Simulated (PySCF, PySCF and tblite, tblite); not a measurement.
# C₆H₁₀O₂: conformers and averaged spectra, part 4 of 4

PySCF and tblite. Atoms count from 0.

## 23. Couplings, conformer 4: B3LYP/pcSseg-1+pcJ-1

The job: settings as JSON, then the geometry in Å.

```
{"job": {"xc": "B3LYP", "basis": {"default": "pcSseg-1", "H": "pcJ-1"}, "nuclei": ["H", "F", "P", "Si", "B"], "kind": "j"}, "charge": 0, "multiplicity": 1}
C      2.858281     0.535472    -0.747263
C      1.531833     0.417854    -0.744000
C      0.788133    -0.362766     0.310438
O      0.095521    -1.455257    -0.228558
C     -1.066032    -1.119485    -0.952311
C     -1.994262    -0.271158    -0.100113
C     -1.203644     0.906704     0.443036
O     -0.037951     0.454498     1.093189
H      3.471525     0.062353     0.027458
H      3.385704     1.105050    -1.517076
H      0.947877     0.903208    -1.532910
H      1.517854    -0.795689     1.010778
H     -0.810716    -0.583753    -1.888885
H     -1.534272    -2.070963    -1.242950
H     -2.862288     0.072199    -0.685409
H     -2.365535    -0.875818     0.742645
H     -0.954852     1.611310    -0.376082
H     -1.775932     1.472562     1.192282
```

The log of the run:

```text
coarse grid: 14888 points
cycle   1  E = -384.8184642957  dE =  1.099e+00  |g| = 8.445e-01  |ddm| = 3.405e+00
cycle   2  E = -384.6815993232  dE =  1.369e-01  |g| = 1.224e+00  |ddm| = 1.719e+00
cycle   3  E = -384.9468920686  dE = -2.653e-01  |g| = 1.305e-01  |ddm| = 1.143e+00
cycle   4  E = -384.9500189241  dE = -3.127e-03  |g| = 4.127e-02  |ddm| = 1.226e-01
cycle   5  E = -384.9504203447  dE = -4.014e-04  |g| = 8.617e-03  |ddm| = 3.849e-02
cycle   6  E = -384.9504337978  dE = -1.345e-05  |g| = 3.337e-03  |ddm| = 8.742e-03
cycle   7  E = -384.9504364262  dE = -2.628e-06  |g| = 7.762e-04  |ddm| = 3.090e-03
final grid: 143384 points
cycle   8  E = -385.0377232446  dE = -5.839e-05  |g| = 8.040e-03  |ddm| = 3.365e-02
cycle   9  E = -385.0377098833  dE =  1.336e-05  |g| = 1.156e-02  |ddm| = 1.357e-02
cycle  10  E = -385.0377369892  dE = -2.711e-05  |g| = 1.286e-03  |ddm| = 8.393e-03
cycle  11  E = -385.0377373307  dE = -3.415e-07  |g| = 2.965e-04  |ddm| = 1.266e-03
cycle  12  E = -385.0377373462  dE = -1.546e-08  |g| = 1.582e-04  |ddm| = 2.893e-04
cycle  13  E = -385.0377373521  dE = -5.890e-09  |g| = 3.759e-05  |ddm| = 1.514e-04
cycle  14  E = -385.0377373524  dE = -2.993e-10  |g| = 7.237e-06  |ddm| = 4.115e-05
converged SCF energy = -385.0377373524

Indirect spin-spin couplings (Hz)
  i      j    bonds     total        FC       PSO       DSO        SD
  8 H    9 H    2      2.011     2.157     3.208    -3.354         -
  8 H   10 H    3     17.629    18.518     2.124    -3.013         -
  8 H   11 H    4     -0.187    -0.506    -1.818     2.138         -
  8 H   14 H    7     -0.176     0.002     0.840    -1.018         -
  9 H   10 H    3     11.504    11.932    -0.043    -0.384         -
  9 H   11 H    4     -0.618    -0.345     1.186    -1.459         -
  9 H   15 H    7     -0.168     0.010     0.856    -1.034         -
 10 H   11 H    3     10.220    10.628     2.183    -2.591         -
 10 H   12 H    5      0.456    -0.022    -2.447     2.924         -
 10 H   16 H    5      0.482     0.009    -2.425     2.898         -
 11 H   12 H    4     -0.981    -0.649     1.639    -1.971         -
 11 H   13 H    4     -0.719    -0.449     1.640    -1.909         -
 11 H   14 H    5      0.958     1.280     1.610    -1.932         -
 11 H   16 H    4     -0.988    -0.656     1.637    -1.969         -
 11 H   17 H    4     -0.701    -0.432     1.644    -1.914         -
 12 H   13 H    2    -13.266   -13.198     1.599    -1.667         -
 12 H   14 H    3      2.810     2.782    -0.053     0.080         -
 12 H   15 H    3     13.658    14.048     2.178    -2.568         -
 12 H   17 H    4     -0.764    -0.515     1.328    -1.578         -
 13 H   14 H    3      1.580     1.683     0.421    -0.524         -
 13 H   15 H    3      5.728     5.744    -0.033     0.018         -
 13 H   16 H    4     -0.762    -0.512     1.331    -1.581         -
 13 H   17 H    4      1.900     2.146     1.549    -1.794         -
 14 H   15 H    2    -14.045   -14.052     1.977    -1.970         -
 14 H   16 H    3      2.757     2.731    -0.045     0.071         -
 14 H   17 H    3      1.601     1.704     0.418    -0.521         -
 15 H   16 H    3     13.643    14.033     2.178    -2.569         -
 15 H   17 H    3      5.692     5.708    -0.029     0.013         -
 16 H   17 H    2    -13.253   -13.185     1.598    -1.666         -
```

It took 41 s on 1 thread of Intel Xeon Platinum 8488C, shared host; peak memory 1 GiB.

In short: HOMO -7.14 eV, LUMO -0.20 eV; dipole 2.01 D.

## 24. Boltzmann average: properties at PBE0/pcSseg-1

The job: settings as JSON, then the geometry in Å.

```
{"job": {"study": "conf", "smiles": "C=CC1OCCCO1", "search": {"seed": 4520, "n_embed": 90, "ff_keep": 18, "window": 4.0, "nmax": 5, "temps": [220, 260, 298.15, 340, 380], "t_ref": 298.15, "order": 0.0005, "geom": true}, "level": {"nmr": {"xc": "PBE0", "basis": "pcSseg-1"}, "sp": {"xc": "PBE0", "basis": "def2-TZVP"}, "j": {"xc": "B3LYP", "basis": {"default": "pcSseg-1", "H": "pcJ-1"}, "nuclei": ["H", "F", "P", "Si", "B"], "top": 4}}, "kind": "conf"}, "charge": 0, "multiplicity": 1}
C      2.956235     0.396400     0.388109
C      2.101268     0.053728    -0.571160
C      0.666610    -0.291924    -0.333270
O     -0.112185     0.387243    -1.276561
C     -1.476460     0.064371    -1.154104
C     -1.965904     0.359001     0.255318
C     -1.035553    -0.325683     1.244157
O      0.302101     0.018205     0.973875
H      2.628418     0.456847     1.428567
H      3.999053     0.629687     0.160319
H      2.406768    -0.006447    -1.620345
H      0.514580    -1.390453    -0.489496
H     -2.016215     0.654180    -1.908676
H     -1.632224    -1.010238    -1.390364
H     -1.938381     1.446743     0.427386
H     -3.003869     0.015830     0.391068
H     -1.241455    -0.023536     2.280922
H     -1.161547    -1.427637     1.182597
```

The log of the run:

```text
conformer  sym    E(xTB)   E(DFT)   G(298.15 K)  weight  dipole/D
    1     C1      0.225    0.000    0.000   0.7575    1.918
    2     Cs      0.000    0.266    0.699   0.2328    1.764
    3     C1      0.176    2.187    2.634   0.0089    1.848
    4     Cs      1.725    3.779    4.288   0.0005    1.908
    5     C1      3.299    4.797    4.672   0.0003    1.103

mean shielding (ppm) by class
class atoms           220 K      260 K   298.15 K      340 K      380 K
  0 C  0             59.927     59.882      59.84     59.795     59.751
  1 C  1             40.454     40.406     40.369     40.335     40.308
  2 C  2             83.656     83.565     83.507     83.467     83.448
  3 O  3,7          250.118    250.036    250.017    250.057    250.149
  4 C  4,6          116.714    116.741    116.777    116.832    116.897
  5 C  5            156.385    156.381    156.376    156.369    156.362
  6 H  8             25.515     25.522     25.526     25.529     25.532
  7 H  9             25.807     25.806     25.806     25.804     25.802
  8 H  10            25.338     25.335     25.333     25.331     25.328
  9 H  11            26.699     26.702     26.703     26.701     26.697
 10 H  12,16          27.24     27.241     27.243     27.244     27.246
 11 H  13,17         27.702     27.703     27.703     27.704     27.704
 12 H  14            29.293     29.297     29.303     29.311      29.32
 13 H  15            30.499     30.495      30.49     30.481      30.47
```

The search (ETKDG and KDG, MMFF94s, GFN2-xTB) embedded 90 structures, kept 8 distinct ones after the force field and 8 after xTB; 5 were carried on (window 4.0 kcal/mol at the search's own energies). Energies: PBE0/def2-TZVP with D3(BJ).

The conformers at 298 K:

| no. | group | mirror pair | ΔE xTB | ΔE DFT | ΔG | weight (%) | μ (D) | C0–C1–C2–O3 (°) | A, B, C (GHz) |
| --- | --- | --- | --- | --- | --- | --- | --- | --- | --- |
| 1 | C1 | yes | 0.23 | 0.00 | 0.00 | 75.7 | 1.92 | 134 | 4.35, 1.61, 1.26 |
| 2 | Cs | no | 0.00 | 0.27 | 0.70 | 23.3 | 1.76 | -120 | 4.55, 1.48, 1.22 |
| 3 | C1 | yes | 0.18 | 2.19 | 2.63 | 0.9 | 1.85 | -23 | 3.35, 1.90, 1.58 |
| 4 | Cs | no | 1.73 | 3.78 | 4.29 | 0.1 | 1.91 | -117 | 3.84, 1.64, 1.40 |
| 5 | C1 | yes | 3.30 | 4.80 | 4.67 | 0.0 | 1.10 | -14 | 4.17, 1.69, 1.37 |

Energies in kcal/mol. ΔG holds xTB vibrations and rotation, symmetry numbers and mirror pairs.

Weights (%) by temperature:

| no. | 220 K | 260 K | 298 K | 340 K | 380 K |
| --- | --- | --- | --- | --- | --- |
| 1 | 79.7 | 77.5 | 75.7 | 74.0 | 72.5 |
| 2 | 20.1 | 22.0 | 23.3 | 24.3 | 25.0 |
| 3 | 0.2 | 0.5 | 0.9 | 1.5 | 2.1 |
| 4 | 0.0 | 0.0 | 0.1 | 0.1 | 0.2 |
| 5 | 0.0 | 0.0 | 0.0 | 0.1 | 0.2 |

How the weights hang on the way they are made:

| scheme | 1 | 2 | 3 | 4 | 5 | mean μ (D) |
| --- | --- | --- | --- | --- | --- | --- |
| DFT free energy | 76 | 23 | 1 | 0 | 0 | 1.88 |
| DFT energy, symmetry counted | 74 | 24 | 2 | 0 | 0 | 1.88 |
| DFT energy alone | 60 | 38 | 2 | 0 | 0 | 1.86 |
| xTB energy, symmetry counted | 35 | 26 | 38 | 1 | 0 | 1.85 |
| xTB free energy | 44 | 31 | 23 | 1 | 0 | 1.85 |
| lowest conformer only | 100 | 0 | 0 | 0 | 0 | 1.92 |
| equal weights | 20 | 20 | 20 | 20 | 20 | 1.71 |
| conformers found from three starts alone | 0 | 0 | 0 | 0 | 100 | 1.10 |

Shifts against references run at the same level (17O H2O 334.6, 1H TMS 31.27, 13C TMS 184.4 ppm of shielding), by class of atoms, at 298 K:

| atoms | environment | no. 1 | no. 2 | no. 3 | average |
| --- | --- | --- | --- | --- | --- |
| C1 | alkene CH | 143.5 | 145.7 | 146.0 | 144.0 |
| C0 | terminal =CH2 carbon | 124.1 | 125.8 | 128.6 | 124.6 |
| C2 | sp3 carbon bearing two oxygens | 99.7 | 105.0 | 97.0 | 100.9 |
| C4, C6 | sp3 CH2 bonded to O | 67.8 | 67.5 | 60.4 | 67.6 |
| C5 | sp3 CH2 in a ring | 28.0 | 28.1 | 29.0 | 28.0 |
| H10 | hydrogen on an alkene CH | 5.90 | 6.05 | 5.88 | 5.93 |
| H8 | hydrogen on a terminal =CH2 carbon | 5.82 | 5.48 | 5.87 | 5.74 |
| H9 | hydrogen on a terminal =CH2 carbon | 5.47 | 5.42 | 5.81 | 5.46 |
| H11 | hydrogen on an sp3 carbon bearing two oxygens | 4.63 | 4.32 | 5.41 | 4.56 |
| H12, H16 | hydrogen on an sp3 CH2 bonded to O | 4.03 | 4.00 | 3.86 | 4.02 |
| H13, H17 | hydrogen on an sp3 CH2 bonded to O | 3.57 | 3.53 | 3.59 | 3.56 |
| H14 | hydrogen on an sp3 CH2 in a ring | 1.98 | 1.95 | 0.81 | 1.96 |
| H15 | hydrogen on an sp3 CH2 in a ring | 0.77 | 0.75 | 2.09 | 0.78 |
| O3, O7 | ether oxygen | 83.1 | 90.1 | 66.9 | 84.5 |

Couplings (Hz, B3LYP/pcSseg-1+pcJ-1; one pair named for each class), from conformers that hold 100 % of the weight:

| pair | bonds | no. 1 | no. 2 | no. 3 | average |
| --- | --- | --- | --- | --- | --- |
| H14–H15 | 2 | -14.2 | -14.2 | -14.0 | -14.2 |
| H12–H13 | 2 | -12.8 | -12.8 | -12.7 | -12.8 |
| H8–H9 | 2 | 2.5 | 1.6 | 2.5 | 2.3 |
| H8–H10 | 3 | 18.4 | 18.3 | 18.9 | 18.4 |
| H13–H14 | 3 | 13.1 | 13.1 | 1.7 | 13.0 |
| H9–H10 | 3 | 12.1 | 11.6 | 12.1 | 11.9 |
| H12–H14 | 3 | 5.5 | 5.4 | 2.8 | 5.4 |
| H10–H11 | 3 | 2.1 | 8.0 | 1.9 | 3.5 |
| H13–H15 | 3 | 2.7 | 2.7 | 5.5 | 2.8 |
| H12–H15 | 3 | 1.5 | 1.5 | 13.6 | 1.6 |
| H9–H11 | 4 | -2.9 | -0.5 | -3.6 | -2.4 |
| H8–H11 | 4 | -2.8 | -0.2 | -3.4 | -2.2 |
| H12–H16 | 4 | 1.9 | 2.0 | 0.0 | 1.9 |
| H11–H12 | 4 | -0.8 | -0.8 | -1.3 | -0.8 |
| H12–H17 | 4 | -0.8 | -0.8 | -0.7 | -0.8 |

Effective distances for nuclear Overhauser effects, ⟨r⁻⁶⟩^(−1/6) over all pairs of two classes (Å): H14···H15 1.78; H8···H9 1.87; H12···H13 2.00; H11···H13 2.37; H9···H10 2.47; H12···H14 2.47; H13···H15 2.47; H12···H15 2.59.

## 25. What came out

This closing draws on all 4 parts.

```
                           quantity                                                value
                         conformers  5; the first in weight is no. 1 (C1), 76 % at 298 K
            root-mean-square dipole                                               1.88 D
averaged 13C shifts (PBE0/pcSseg-1)                  144.0, 124.6, 100.9, 67.6, 28.0 ppm
 averaged 1H shifts (PBE0/pcSseg-1)   5.93, 5.74, 5.46, 4.56, 4.02, 3.56, 1.96, 0.78 ppm
```

In words: Conformer 1 leads with 76 % at 298 K, and its share goes from 80 % at 220 K to 72 % at 380 K. xTB puts no. 2 lowest, DFT no. 1. Among conformers over 5 %, C2 differs by 5.3 ppm, while the average moves by 0.2 ppm from 220 to 380 K. Among vicinal couplings, H12–H15 differs most between the conformers listed (1.5 for no. 1, 1.5 for no. 2, 13.6 for no. 3; average 1.6 Hz).
